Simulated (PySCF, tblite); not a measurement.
# C₆H₁₃BClP: geometry, infrared bands and NMR shifts

Wanted: the infrared bands and NMR shifts of C₆H₁₃BClP (`C#CC(C)(C)C[B@@H-]([PH3+])Cl`), by calculation.

Computed with tblite 0.8.0 and PySCF 2.14.0, with density-fitted response routines of our own, on a single molecule in the gas phase. Atoms count from 0, in the outputs and in this text.

### 1 Starting geometry

22 atoms, charge 0, multiplicity 1; geometry from: force field or distance geometry start.

Bonds of the start (Å): C0–C1 1.19, C1–C2 1.49, C2–C3 1.54, C2–C4 1.55, C2–C5 1.54, C5–B6 1.63, B6–P7 1.91, B6–Cl8 1.86, C0–H9 1.06, C3–H10 1.10, C3–H11 1.11, C3–H12 1.12, C4–H13 1.11, C4–H14 1.12, C4–H15 1.12, C5–H16 1.12, C5–H17 1.12, B6–H18 1.18, P7–H19 1.41, P7–H20 1.40, P7–H21 1.40.

### 2 Relaxing the molecule with GFN2-xTB

What the job is given:

```
{"job": {"kind": "relax", "xc": "GFN2-xTB", "basis": "xTB"}, "charge": 0, "multiplicity": 1}
C     -1.540100     2.027600    -1.085200
C     -1.327200     1.017900    -0.487000
C     -1.033800    -0.236400     0.270200
C     -1.228000    -1.430800    -0.684700
C     -2.062900    -0.342300     1.424100
C      0.386000    -0.190100     0.865000
B      1.609700    -0.089800    -0.213400
P      3.051300     0.924600     0.510800
Cl     2.241400    -1.792700    -0.632400
H     -1.751000     2.921800    -1.612600
H     -0.587100    -1.347900    -1.578700
H     -2.285100    -1.511100    -1.021100
H     -0.974000    -2.382700    -0.142800
H     -1.894500    -1.275600     1.993900
H     -3.105600    -0.344300     1.026300
H     -1.967200     0.523100     2.124200
H      0.459800     0.685400     1.559200
H      0.553900    -1.099100     1.493800
H      1.247200     0.439800    -1.207500
H      2.625600     2.246600     0.725100
H      4.119400     0.918300    -0.394900
H      3.451600     0.357000     1.730900
```

Launch:

```console
$ OMP_NUM_THREADS=1 python probes_run.py task.json out
```

One launch serves the whole session: the jobs run in the order shown.

**Question.** This job is followed by: GFN2-xTB harmonic vibrations, gas phase; GIAO PBE0/pcSseg-1 NMR shielding, non-relativistic, gas phase. What will the session give for the following? strongest single infrared mode (GFN2-xTB); zero-point energy (GFN2-xTB); 13C shifts against TMS (PBE0/pcSseg-1); 1H shifts against TMS (PBE0/pcSseg-1, means over atoms taken as alike); 11B shifts against BF3·OEt2 (PBE0/pcSseg-1); 31P shifts against H3PO4 (PBE0/pcSseg-1); 35Cl shifts against HCl (PBE0/pcSseg-1).

**Answer**, as computed:

| quantity | value |
| --- | --- |
| strongest single infrared mode (GFN2-xTB) | 2223 cm⁻¹, 382 km/mol |
| zero-point energy (GFN2-xTB) | 106.7 kcal/mol |
| 13C shifts against TMS (PBE0/pcSseg-1) | 98.9, 74.1, 39.4, 37.0, 33.2, 31.8 ppm |
| 1H shifts against TMS (PBE0/pcSseg-1, means over atoms taken as alike) | 3.94, 3.76, 1.47, 1.46, 1.36, 1.07, 0.60 ppm |
| 11B shifts against BF3·OEt2 (PBE0/pcSseg-1) | -19.9 ppm |
| 31P shifts against H3PO4 (PBE0/pcSseg-1) | -173.7 ppm |
| 35Cl shifts against HCl (PBE0/pcSseg-1) | 48 ppm |

What this shows: Relaxing lowered the energy by 0.580 eV in 129 steps; the close pair that moved most is B6–P7, from 1.906 to 1.945 Å. No mode is imaginary among the 60: a minimum at this level. The strongest single mode, at 2223 cm⁻¹, moves mainly H19. Unscaled tight-binding wavenumbers are off by several per cent, some by more. Its intensities can rank the bands wrongly. At PBE0/pcSseg-1: The widest tensor belongs to C1: span 317 ppm, with a paramagnetic part of -177 ppm.

Wall-clock times with 22 atoms in the input: PBE0/pcSseg-1 NMR shielding in PySCF, 52 s, on one thread of Arm Neoverse V1. Each time covers all that its run computed. The hosts were shared, so the times are rough.
